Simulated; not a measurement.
# LiTiH3: a trial structure relaxed

Aim: relax a trial structure of LiTiH3 and see where it ends, then test the end with a random kick.

Computed with an electronic-structure code (DFT PBE, scalar-relativistic, plane waves, PAW, unless a step's input says otherwise).

**1. Starting point**

The structure is tetragonal, space group I4/mcm (No. 140). The conventional cell has a = 5.819 Å, b = 5.819 Å, c = 8.230 Å, α = 90.00°, β = 90.00°, γ = 90.00°. Li (site symmetry -42m) is surrounded by 12 H at 2.77 to 3.05 Å. Around Ti (site symmetry 4/m) lie 6 H at 2.06 to 2.07 Å. Around H (site symmetry m2m) lie 2 Ti at 2.07 Å and 2 Li at 2.77 Å. Around H (site symmetry 422) lie 2 Ti at 2.06 Å and 4 Li at 2.91 Å.

Coordinates:

```cif
data_structure
_symmetry_space_group_name_H-M 'P 1'
_symmetry_Int_Tables_number 1
_cell_length_a 5.8192
_cell_length_b 5.8192
_cell_length_c 5.8192
_cell_angle_alpha 120.000
_cell_angle_beta 120.000
_cell_angle_gamma 90.000
_cell_volume 139.34
loop_
_atom_site_label
_atom_site_type_symbol
_atom_site_fract_x
_atom_site_fract_y
_atom_site_fract_z
_atom_site_occupancy
Li1 Li 0.75000 0.25000 0.50000 1
Li2 Li 0.25000 0.75000 0.50000 1
Ti1 Ti 0.50000 0.50000 0.00000 1
Ti2 Ti 0.00000 0.00000 0.00000 1
H1 H 0.27398 0.77398 0.04795 1
H2 H 0.77398 0.72602 0.50000 1
H3 H 0.75000 0.75000 0.00000 1
H4 H 0.72602 0.22602 0.95205 1
H5 H 0.22602 0.27398 0.50000 1
H6 H 0.25000 0.25000 0.00000 1
```

Recipe of the guess: perovskite family, tilts a0a0c- (I4/mcm, No. 140). The dimensions are guesses.

**2. Probe: one point on a coarse mesh**

The input, input.yaml:

```yaml
crystal:
  lattice:
    - [-2.90959281, 2.90959281, 4.11478561]
    - [2.90959281, -2.90959281, 4.11478561]
    - [2.90959281, 2.90959281, -4.11478561]
  atoms:
    - { symbol: Li, position: [0.75, 0.25, 0.5] }
    - { symbol: Li, position: [0.25, 0.75, 0.5] }
    - { symbol: Ti, position: [0.5, 0.5, 0.0] }
    - { symbol: Ti, position: [0.0, 0.0, 0.0] }
    - { symbol: H, position: [0.27397579, 0.77397579, 0.04795158] }
    - { symbol: H, position: [0.77397579, 0.72602421, 0.5] }
    - { symbol: H, position: [0.75, 0.75, 0.0] }
    - { symbol: H, position: [0.72602421, 0.22602421, 0.95204842] }
    - { symbol: H, position: [0.22602421, 0.27397579, 0.5] }
    - { symbol: H, position: [0.25, 0.25, 0.0] }
basis:
  ecutwfc: 420
kpoints:
  mp_grid: { grid: [4, 4, 4] }
hamiltonian:
  xc: pbe
scf:
  occupations: { method: gaussian, width: 0.1 }
  lower_state_search: "off"
output:
  forces: true
  stress: true
  eigenvalues: true
```

Run with:

```sh
$ dft run input.yaml --threads 1 --pin off --max-ram 2048MiB --backend cpu --events-out ev --progress --plain --runs-dir out
```

The program printed, cut to the lines that bear on the results:

```text
[...]
SCF converged after 7 iterations
Free energy (F): -5502.945865 eV
[...]
E sigma→0 (E₀):  -5502.925397 eV
Entropy (-TS):   -0.040936 eV (-4.094 meV/atom)
Fermi energy:    3.100134 eV
[...]
--- Forces (eV/Å), atoms counted from 1 ---
  atom   1  Li     0.00000000     0.00000000     0.00000000
  atom   2  Li     0.00000000     0.00000000     0.00000000
  atom   3  Ti     0.00000000    -0.00000000     0.00000000
  atom   4  Ti     0.00000000     0.00000000     0.00000000
  atom   5  H     -0.03228759    -0.03228759     0.00000000
  atom   6  H      0.03228759    -0.03228759     0.00000000
  atom   7  H     -0.00000000     0.00000000     0.00000000
  atom   8  H      0.03228759     0.03228759     0.00000000
[...]
--- Stress (GPa, compression-positive) ---
      -12.361382       0.000000      -0.000000
        0.000000     -12.361382       0.000000
        0.000000       0.000000     -12.337924
  P = ⅓ Tr σ = -12.3536 GPa (-123.536 kbar)
--- Band table (eV; the first three rows and the last of 13) ---
  k-point 0: bands = ["-54.7704", "-54.7690", "-44.4714", "-44.4711", "-31.0038", "-31.0038", "-31.0020", "-30.9924", "-30.9924", "-30.9903", "-3.6187", "-0.6693", "-0.6601", "0.0458", "0.0653", "0.0653", "2.3932", "2.3932", "2.4070", "3.6709", "3.7208", "3.7421", "3.7421", "3.7947", [...]
[...]
```

Run time: 1.8 s. Hardware: 1 thread of Intel Xeon 6975P-C (Granite Rapids), shared host; peak memory 0.44 GiB.

From the probe: pressure -12.4 GPa, largest force 0.05 eV/Å, gap on this mesh none (metal). A cheap, loose relaxation comes first.

**3. Rough relaxation on the coarse mesh**

Edit input.yaml of step 2 so:

```diff
@@ -29 +29,6 @@
   eigenvalues: true
+relax:
+  adjacent_minimum: "off"
+  f_tol: 0.04
+  max_steps: 70
+  cell: { stress_tol: 0.4 }
```

Run with:

```sh
$ dft run input.yaml --threads 1 --pin off --max-ram 2048MiB --backend cpu --events-out ev --progress --plain --runs-dir out
```

The program printed:

```text
Warning: RAYON_NUM_THREADS=1 ignored (pool sized by the plan → 1); use --threads N
Engine: dft, x86_64-unknown-linux-gnu
Pseudopotentials: kind: paw
Pseudopotential: Li, paw, valence charge 3, recommended cutoff 420 eV (normal), Li.paw
Pseudopotential: Ti, paw, valence charge 12, recommended cutoff 420 eV (normal), Ti.paw
Pseudopotential: H, paw, valence charge 1, recommended cutoff 420 eV (normal), H.paw
Functional definition: PBE
  parameter kappa = 0.804
  parameter beta = 0.06672455060314922
  exchange = pbe_x(kappa = kappa, mu = beta*pi^2/3)
  correlation = pbe_c(beta = beta)
Crystal: 10 atoms, lattice volume = 139.339 Å³
Basis set: ecut = 420 eV, 2733 PW (Γ), exchange–correlation on 80×80×80 points (8 copies of the dense FFT grid, shifted against one another)
Bands: 28, of which v1, the nominal top of the filled ones, is band 18 counted from 1 (17 counted from 0)
Symmetry: 16 space group operations
Space group: I4/mcm (ITA 140), of the structure as read, at distance tolerance 5.2e-5 Å
k-points: 13 of 64
Non-local potential: Li, projectors of the file, l = 0: 3, l = 1: 2, l = 2: 1
Non-local potential: Ti, projectors of the file, l = 0: 3, l = 1: 2, l = 2: 3, l = 3: 1
Non-local potential: H, projectors of the file, l = 0: 2, l = 1: 1
PAW form: soft (Blöchl's): semilocal exchange-correlation on the pseudo side does not see the compensation charge
PAW one-centre angular grid: Li, 110 points (default); XC on 64 Gauss nodes
PAW one-centre angular grid: Ti, 590 points (default); XC on 64 Gauss nodes
PAW one-centre angular grid: H, 110 points (default); XC on 64 Gauss nodes
Initial density: superposition of atomic densities (neutral atoms: chi_scale 0, normalization atom), corrected by the library's trained network
Initial wavefunctions: pseudopotential atomic-orbital guess
Functional: x = pbe(κ = 0.804, μ = 0.2195149727645171), c = pbe(β = 0.06672455060314922)
SCF iter   1: F=—  HF=-5502.948057 eV  |F-HF|=—  |Δ(HF+E_count)|=         —  Δρ=3.98e-3  dr2=2.69e-2  ethr=1.77e-3  ⟨swp⟩=5.3  Hψ=1508  notcnv=0
preconditioner: auto → Kerker (q_TF=auto, 2.177 Å⁻¹)  [metal: Δε(μ)=0.081 eV  Ē_g=4.752 eV  σ=0.100 eV  W_gap=0.43  n_scr=26 (ndim 8)  ℏωp=12.6 eV  f_vac=0.000  D(μ)=7.81/eV (n_scr^D=64)]
SCF iter   2: F=—  HF=-5502.945765 eV  |F-HF|=—  |Δ(HF+E_count)|=   2.29e-3  Δρ=1.73e-3  dr2=5.90e-3  ethr=7.47e-5  ⟨swp⟩=2.2  Hψ=550  notcnv=0  defer=4
SCF iter   3: F=—  HF=-5502.945780 eV  |F-HF|=—  |Δ(HF+E_count)|=   1.56e-5  Δρ=3.89e-4  dr2=4.55e-4  ethr=1.64e-5  ⟨swp⟩=2.1  Hψ=391  notcnv=0  defer=4
SCF iter   4: F=—  HF=-5502.945875 eV  |F-HF|=—  |Δ(HF+E_count)|=   9.47e-5  Δρ=1.14e-4  dr2=4.27e-5  ethr=1.26e-6  ⟨swp⟩=2.2  Hψ=412  notcnv=0  defer=4
SCF iter   5: F=—  HF=-5502.945866 eV  |F-HF|=—  |Δ(HF+E_count)|=   9.07e-6  Δρ=4.02e-5  dr2=4.29e-6  ethr=1.19e-7  ⟨swp⟩=2.0  Hψ=430  notcnv=0  defer=4
SCF iter   6: F=—  HF=-5502.945865 eV  |F-HF|=—  |Δ(HF+E_count)|=   4.47e-7  Δρ=1.79e-5  dr2=3.59e-7  ethr=1.19e-8  ⟨swp⟩=2.1  Hψ=432  notcnv=0  defer=4
SCF iter   7: F=-5502.945865 eV  HF=-5502.945865 eV  |F-HF|=1.09e-8  |Δ(HF+E_count)|=   2.29e-8  Δρ=5.37e-6  dr2=4.68e-8  ethr=2.78e-10  ⟨swp⟩=7.6  Hψ=1214  notcnv=0
SCF 1 converged in 7 iterations: F = -5502.945865 eV  dr2 = 4.68e-8
relax step   1: F+E_penalty+E_count = -5502.94586531 eV  Δ(F+E_penalty+E_count) = +0.000e0 eV  max|allowed force component| = 3.229e-2 eV/Å  Δτ_max = 0.0000 Å  P = -12.354 GPa  Ω = 139.339 Å³  (7 SCF iters, dr2 threshold 1.00e-7 eV, accepted)
Crystal: 10 atoms, lattice volume = 120.339 Å³
Basis set: ecut = 420 eV, 2397 PW (Γ), exchange–correlation on 80×80×80 points (8 copies of the dense FFT grid, shifted against one another)
Initial density: handed on by an earlier stage of this run
Initial wavefunctions: those handed on with the density
iter 1 solved again at ethr=5.33e-4 eV; its pass at ethr=3.10e-3 eV (dr2=1.92e-1 eV) is discarded
SCF iter   1: F=—  HF=-5504.373249 eV  |F-HF|=—  |Δ(HF+E_count)|=         —  Δρ=1.23e-2  dr2=1.99e-1  ethr=5.33e-4  ⟨swp⟩=1.0  Hψ=1752  notcnv=0
preconditioner: auto → Kerker (q_TF=auto, 2.231 Å⁻¹)  [metal: Δε(μ)=0.090 eV  Ē_g=5.414 eV  σ=0.100 eV  W_gap=0.48  n_scr=14 (ndim 8)  ℏωp=13.5 eV  f_vac=0.000  D(μ)=5.90/eV (n_scr^D=58)]
SCF iter   2: F=—  HF=-5504.331693 eV  |F-HF|=—  |Δ(HF+E_count)|=   4.16e-2  Δρ=5.69e-3  dr2=4.32e-2  ethr=5.33e-4  ⟨swp⟩=2.0  Hψ=512  notcnv=0
SCF iter   3: F=—  HF=-5504.320396 eV  |F-HF|=—  |Δ(HF+E_count)|=   1.13e-2  Δρ=8.64e-4  dr2=1.30e-3  ethr=1.20e-4  ⟨swp⟩=2.0  Hψ=465  notcnv=0
SCF iter   4: F=—  HF=-5504.320378 eV  |F-HF|=—  |Δ(HF+E_count)|=   1.84e-5  Δρ=2.50e-4  dr2=1.88e-4  ethr=3.61e-6  ⟨swp⟩=1.9  Hψ=439  notcnv=0
SCF iter   5: F=—  HF=-5504.320356 eV  |F-HF|=—  |Δ(HF+E_count)|=   2.23e-5  Δρ=7.38e-5  dr2=1.30e-5  ethr=5.21e-7  ⟨swp⟩=2.0  Hψ=458  notcnv=0
SCF iter   6: F=-5504.320355 eV  HF=-5504.320355 eV  |F-HF|=2.69e-7  |Δ(HF+E_count)|=   8.96e-7  Δρ=2.26e-5  dr2=8.91e-7  ethr=2.78e-9  ⟨swp⟩=4.3  Hψ=1430  notcnv=0
SCF 2 converged in 6 iterations: F = -5504.320355 eV  dr2 = 8.91e-7
relax step   2: F+E_penalty+E_count = -5504.32035455 eV  Δ(F+E_penalty+E_count) = -1.374e0 eV  max|allowed force component| = 1.932e-3 eV/Å  Δτ_max = 0.0043 Å  P = -10.266 GPa  Ω = 120.339 Å³  energy of the carried Pulay correction = +1.009e-2 eV  (6 SCF iters, dr2 threshold 1.00e-6 eV, accepted)
Crystal: 10 atoms, lattice volume = 102.908 Å³
Basis set: ecut = 420 eV, 1989 PW (Γ), exchange–correlation on 80×80×80 points (8 copies of the dense FFT grid, shifted against one another)
iter 1 solved again at ethr=5.54e-4 eV; its pass at ethr=3.10e-3 eV (dr2=2.00e-1 eV) is discarded
SCF iter   1: F=—  HF=-5505.277456 eV  |F-HF|=—  |Δ(HF+E_count)|=         —  Δρ=1.42e-2  dr2=2.07e-1  ethr=5.54e-4  ⟨swp⟩=1.1  Hψ=1810  notcnv=0
preconditioner: auto → Kerker (q_TF=auto, 2.290 Å⁻¹)  [metal: Δε(μ)=0.075 eV  Ē_g=6.062 eV  σ=0.100 eV  W_gap=0.40  n_scr=14 (ndim 8)  ℏωp=14.6 eV  f_vac=0.000  D(μ)=4.79/eV (n_scr^D=50)]
SCF iter   2: F=—  HF=-5505.230779 eV  |F-HF|=—  |Δ(HF+E_count)|=   4.67e-2  Δρ=6.80e-3  dr2=4.83e-2  ethr=5.54e-4  ⟨swp⟩=2.1  Hψ=541  notcnv=0
SCF iter   3: F=—  HF=-5505.215617 eV  |F-HF|=—  |Δ(HF+E_count)|=   1.52e-2  Δρ=1.09e-3  dr2=1.85e-3  ethr=1.34e-4  ⟨swp⟩=2.0  Hψ=463  notcnv=0
SCF iter   4: F=—  HF=-5505.215373 eV  |F-HF|=—  |Δ(HF+E_count)|=   2.44e-4  Δρ=3.64e-4  dr2=2.76e-4  ethr=5.14e-6  ⟨swp⟩=2.1  Hψ=477  notcnv=0
SCF iter   5: F=—  HF=-5505.215345 eV  |F-HF|=—  |Δ(HF+E_count)|=   2.79e-5  Δρ=9.38e-5  dr2=1.35e-5  ethr=7.67e-7  ⟨swp⟩=2.0  Hψ=409  notcnv=0
SCF iter   6: F=-5505.215344 eV  HF=-5505.215344 eV  |F-HF|=1.90e-8  |Δ(HF+E_count)|=   1.03e-6  Δρ=2.12e-5  dr2=5.12e-7  ethr=2.78e-9  ⟨swp⟩=4.6  Hψ=1403  notcnv=0
SCF 3 converged in 6 iterations: F = -5505.215344 eV  dr2 = 5.12e-7
relax step   3: F+E_penalty+E_count = -5505.21534411 eV  Δ(F+E_penalty+E_count) = -8.950e-1 eV  max|allowed force component| = 5.562e-2 eV/Å  Δτ_max = 0.0097 Å  P = -5.232 GPa  Ω = 102.908 Å³  energy of the carried Pulay correction = +2.075e-2 eV  (6 SCF iters, dr2 threshold 1.00e-6 eV, accepted)
[... 11 lines left out ...]
relax step   4: F+E_penalty+E_count = -5505.44446103 eV  Δ(F+E_penalty+E_count) = -2.291e-1 eV  max|allowed force component| = 1.764e-1 eV/Å  Δτ_max = 0.1486 Å  P = +3.111 GPa  Ω = 88.474 Å³  energy of the carried Pulay correction = +3.080e-2 eV  (6 SCF iters, dr2 threshold 1.00e-6 eV, accepted)
[... 11 lines left out ...]
relax step   5: F+E_penalty+E_count = -5505.60935211 eV  Δ(F+E_penalty+E_count) = -1.649e-1 eV  max|allowed force component| = 1.152e-1 eV/Å  Δτ_max = 0.1949 Å  P = +0.274 GPa  Ω = 89.953 Å³  energy of the carried Pulay correction = +2.971e-2 eV  (6 SCF iters, dr2 threshold 1.00e-6 eV, accepted)
[... 12 lines left out ...]
relax step   6: F+E_penalty+E_count = -5505.65675160 eV  Δ(F+E_penalty+E_count) = -4.740e-2 eV  max|allowed force component| = 5.640e-2 eV/Å  Δτ_max = 0.1952 Å  P = -0.363 GPa  Ω = 88.268 Å³  energy of the carried Pulay correction = +3.095e-2 eV  (6 SCF iters, dr2 threshold 1.00e-6 eV, accepted)
[... 13 lines left out ...]
relax step   7: F+E_penalty+E_count = -5505.66181755 eV  Δ(F+E_penalty+E_count) = -5.066e-3 eV  max|allowed force component| = 4.178e-3 eV/Å  Δτ_max = 0.0362 Å  P = -0.076 GPa  Ω = 88.353 Å³  energy of the carried Pulay correction = +3.089e-2 eV  (6 SCF iters, dr2 threshold 1.00e-6 eV, accepted)
[... 12 lines left out ...]
relax step   8: F+E_penalty+E_count = -5505.66238504 eV  Δ(F+E_penalty+E_count) = -5.675e-4 eV  max|allowed force component| = 7.185e-5 eV/Å  Δτ_max = 0.0007 Å  P = +0.009 GPa  Ω = 88.245 Å³  energy of the carried Pulay correction = +3.097e-2 eV  (6 SCF iters, dr2 threshold 5.35e-7 eV, accepted)
Basis set: ecut = 420 eV, 1737 PW (Γ), exchange–correlation on 72×72×72 points (8 copies of the dense FFT grid, shifted against one another)
Initial wavefunctions: pseudopotential atomic-orbital guess (no wavefunctions were taken with the density)
iter 1 solved again at ethr=1.26e-7 eV; its pass at ethr=3.10e-3 eV (dr2=4.54e-5 eV) is discarded
SCF iter   1: F=—  HF=-5505.647480 eV  |F-HF|=—  |Δ(HF+E_count)|=         —  Δρ=7.10e-4  dr2=4.18e-5  ethr=1.26e-7  ⟨swp⟩=2.3  Hψ=2201  notcnv=0
preconditioner: auto → none  [insulator: Δε(μ)=0.132 eV  Ē_g=6.418 eV  σ=0.100 eV  W_gap=0.54  n_scr=14 (ndim 8)  ℏωp=15.8 eV  f_vac=0.000  D(μ)=6.16/eV (n_scr^D=60)  ε∞_Penn≈7.1]
SCF iter   2: F=—  HF=-5505.647709 eV  |F-HF|=—  |Δ(HF+E_count)|=   2.29e-4  Δρ=3.56e-4  dr2=1.01e-5  ethr=1.16e-7  ⟨swp⟩=2.0  Hψ=442  notcnv=0
SCF iter   3: F=—  HF=-5505.647789 eV  |F-HF|=—  |Δ(HF+E_count)|=   7.95e-5  Δρ=2.02e-5  dr2=1.15e-7  ethr=2.79e-8  ⟨swp⟩=2.0  Hψ=472  notcnv=0
SCF iter   4: F=—  HF=-5505.647790 eV  |F-HF|=—  |Δ(HF+E_count)|=   1.13e-6  Δρ=3.14e-6  dr2=1.62e-9  ethr=3.19e-10  ⟨swp⟩=2.0  Hψ=541  notcnv=0
iter 5 did not close the SCF: its close was put off for the readings that it lacked (scf_convergence_deferred on its scf_iter line)
SCF iter   5: F=-5505.647790 eV  HF=-5505.647790 eV  |F-HF|=7.19e-11  |Δ(HF+E_count)|=   8.37e-9  Δρ=3.14e-7  dr2=2.75e-11  ethr=4.49e-12  ⟨swp⟩=2.0  Hψ=582  notcnv=0
SCF iter   6: F=-5505.647790 eV  HF=-5505.647790 eV  |F-HF|=1.82e-12  |Δ(HF+E_count)|=  8.00e-11  Δρ=6.41e-8  dr2=2.96e-12  ethr=1.00e-12  ⟨swp⟩=1.6  Hψ=791  notcnv=0
SCF 9 converged in 6 iterations: F = -5505.647790 eV  dr2 = 2.96e-12
relax step   9: F+E_penalty+E_count = -5505.64778989 eV  Δ(F+E_penalty+E_count) = +1.460e-2 eV  max|allowed force component| = 1.659e-4 eV/Å  Δτ_max = 0.0000 Å  P = -0.091 GPa  Ω = 88.245 Å³  stress off target by 1.09e-1 GPa  SCF on the basis re-selected at this cell (its energy is not comparable with the rows above)  (6 SCF iters)
basis re-selected at this cell: Δ(F+E_penalty+E_count) = +1.460e-2 eV, ΔP = -0.100 GPa vs the last step (what re-selecting the basis moved, of the pressure what is left beyond the Pulay correction that the steps carried, after the strain that the cell walked since its last selection, with what the two solves' SCF thresholds leave and, on support functions, any second-order correction that the steps lacked; it is no measure of the basis error at this ecutwfc). The dense FFT grid was sized anew with the basis: this SCF ran on 36×36×36 points, the steps before it on 40×40×40, so part of this shift can come from that change (see relax.cell in the input reference). This SCF's stress stands 1.09e-1 GPa from its target on what of the cell is left free (relax.cell.stress_tol is 4.00e-1 GPa) and its largest allowed force component is 1.66e-4 eV/Å (relax.f_tol is 4.00e-2 eV/Å): within both
SCF converged after 6 iterations
Free energy (F): -5505.647790 eV
Harris-Foulkes:  -5505.647790 eV  (|F-HF|=1.82e-12)
Internal energy: -5505.616993 eV  (E = F + TS)
E sigma→0 (E₀):  -5505.632392 eV
Entropy (-TS):   -0.030797 eV (-3.080 meV/atom)
Fermi energy:    6.406621 eV
--- Per-component energies (eV) ---
  E_band       = -649.038975
  E_kinetic    = 671.666189
  E_local      = -2589.397500  (includes V_loc(G=0)·N_el)
  E_nonlocal   = -41.777041
  E_hartree    = 1011.865384
  E_xc         = -271.352033
  E_vxc        = -342.686661  (∫ρ·V_xc dr)
  E_paw        = -2140.201687  (= ΣΔE_a)
  E_vpaw       = -370.567425  (= ΣTr[D̂ρ^β])
  E_aug_tail   = -0.007294  (compensation charges beyond the density's cutoff)
  E_ewald      = -2146.413011
  E_smearing   = -0.030797  (= −TS)
  E_closure    = 0.000000  (closes the sum)
  Σ components = -5505.647790   (vs F -5505.647790, Δ=0.00e0)
--- Forces (eV/Å), atoms counted from 1 ---
  atom   1  Li     0.00000000    -0.00000000     0.00000000
  atom   2  Li     0.00000000    -0.00000000     0.00000000
  atom   3  Ti     0.00000000     0.00000000    -0.00000000
  atom   4  Ti     0.00000000    -0.00000000    -0.00000000
  atom   5  H      0.00016590     0.00016590     0.00000000
  atom   6  H     -0.00016590     0.00016590    -0.00000000
  atom   7  H      0.00000000     0.00000000     0.00000000
  atom   8  H     -0.00016590    -0.00016590     0.00000000
  atom   9  H      0.00016590    -0.00016590    -0.00000000
  atom  10  H      0.00000000     0.00000000     0.00000000
  max |Σ_I F_I| component: 2.20e-18 eV/Å
--- Stress (GPa, compression-positive) ---
       -0.082750       0.000000       0.000000
        0.000000      -0.082750       0.000000
        0.000000       0.000000      -0.108759
  P = ⅓ Tr σ = -0.0914 GPa (-0.914 kbar)
--- Band table (eV; the first three rows and the last of 13) ---
  k-point 0: bands = ["-50.8872", "-50.8733", "-39.9132", "-39.9096", "-27.2018", "-27.1975", "-27.1975", "-27.1462", "-27.1264", "-27.1264", "-2.0713", "1.0328", "1.4264", "3.3011", "3.7068", "3.7068", "5.0760", "5.0760", "5.2685", "7.5107", "7.6918", "7.6918", "7.7300", "8.1735", "10.4821", "11.1770", "11.1770", "11.3019"]
  k-point 1: bands = ["-50.8846", "-50.8759", "-39.9126", "-39.9103", "-27.2049", "-27.2018", "-27.1682", "-27.1573", "-27.1436", "-27.1231", "-1.4170", "1.2378", "1.5228", "2.3251", "2.6211", "2.7600", "4.9607", "6.2239", "6.2456", "7.0697", "7.0736", "7.7344", "7.7903", "8.7484", "8.9458", "11.8384", "12.0660", "12.0670"]
  k-point 2: bands = ["-50.8820", "-50.8784", "-39.9120", "-39.9109", "-27.2098", "-27.2080", "-27.2059", "-27.1410", "-27.1199", "-27.1168", "-0.3710", "1.1399", "1.4020", "1.5869", "2.0439", "2.2177", "4.8535", "6.5971", "6.6426", "6.7286", "7.1724", "7.7562", "7.7778", "8.2613", "9.0096", "11.7162", "12.0664", "12.7730"]
  k-point 12: bands = ["-50.8835", "-50.8769", "-39.9124", "-39.9106", "-27.2139", "-27.2017", "-27.2017", "-27.1360", "-27.1231", "-27.1231", "-0.9298", "1.0454", "1.1121", "1.4499", "2.8067", "2.8067", "5.3938", "6.8675", "6.8675", "7.0169", "7.0169", "7.5552", "7.8148", "8.1575", "9.2647", "11.1451", "11.1451", "11.3988"]
--- Relaxed structure (8 steps of the walk, 8 accepted, 1 SCFs on fresh bases) ---
  F+E_penalty+E_count = -5505.64778989 eV   max|allowed force component| = 1.659e-4 eV/Å   (the final SCF, on the basis selected at the relaxed cell)
  cell:  # Å, volume = 88.2446 Å³
    - [-2.4662098403549506, 2.4662098403549506, 3.6271709226917896]
    - [2.4662098403549506, -2.4662098403549506, 3.6271709226917896]
    - [2.4662098403549506, 2.4662098403549506, -3.6271709226917896]
  atoms:
    - { symbol: Li, position: [0.75, 0.24999999999999997, 0.49999999999999994] }
    - { symbol: Li, position: [0.24999999999999997, 0.75, 0.49999999999999994] }
    - { symbol: Ti, position: [0.5, 0.5, -4.685824859116699e-19] }
    - { symbol: Ti, position: [-4.83487694211048e-19, 1.4905208299377165e-20, -4.685824859116709e-19] }
    - { symbol: H, position: [0.3357827887495304, 0.8357827887495304, 0.17156557749906085] }
    - { symbol: H, position: [0.8357827887495305, 0.6642172112504695, 0.5] }
    - { symbol: H, position: [0.7500000000000001, 0.7500000000000001, -4.685824859116704e-19] }
    - { symbol: H, position: [0.6642172112504696, 0.16421721125046954, 0.8284344225009392] }
    - { symbol: H, position: [0.1642172112504696, 0.33578278874953044, 0.5] }
    - { symbol: H, position: [0.25, 0.25, -4.685824859116703e-19] }
```

Wall time 16 s (1 thread of Intel Xeon 6975P-C (Granite Rapids), shared host); peak memory 0.47 GiB.

Relaxation path:

| step | E - E(step 1) (eV/cell) | largest force component (eV/Å) | pressure (GPa) | volume (Å³) |
| --- | --- | --- | --- | --- |
| 1 | 0.0000 | 0.0323 | -12.35 | 139.34 |
| 2 | -1.3745 | 0.0019 | -10.27 | 120.34 |
| 3 | -2.2695 | 0.0556 | -5.23 | 102.91 |
| 4 | -2.4986 | 0.1764 | 3.11 | 88.47 |
| 5 | -2.6635 | 0.1152 | 0.27 | 89.95 |
| 6 | -2.7109 | 0.0564 | -0.36 | 88.27 |
| 7 | -2.7160 | 0.0042 | -0.08 | 88.35 |
| 8 | -2.7165 | 0.0001 | 0.01 | 88.24 |
| 9 | -2.7019 | 0.0002 | -0.09 | 88.24 |

Step 1 is the start. Step 9 repeats the geometry before it on a plane-wave basis chosen anew for that cell, so its energy need not be comparable with the rows above.

Lengths and angles in the start's conventional setting:

|  | before | after | change |
| --- | --- | --- | --- |
| a (Å) | 5.819 | 4.932 | -15.2 % |
| b (Å) | 5.819 | 4.932 | -15.2 % |
| c (Å) | 8.230 | 7.254 | -11.9 % |
| volume (Å³/atom) | 13.93 | 8.82 | -36.7 % |
| shortest distance (Å) | 2.057 | 1.814 | -11.9 % |
| space group (0.01 Å) | I4/mcm | I4/mcm | same |

The run keeps the 16 symmetry operations of the start, so it could not have lowered the symmetry.

(Continued in part 2 of 4.)
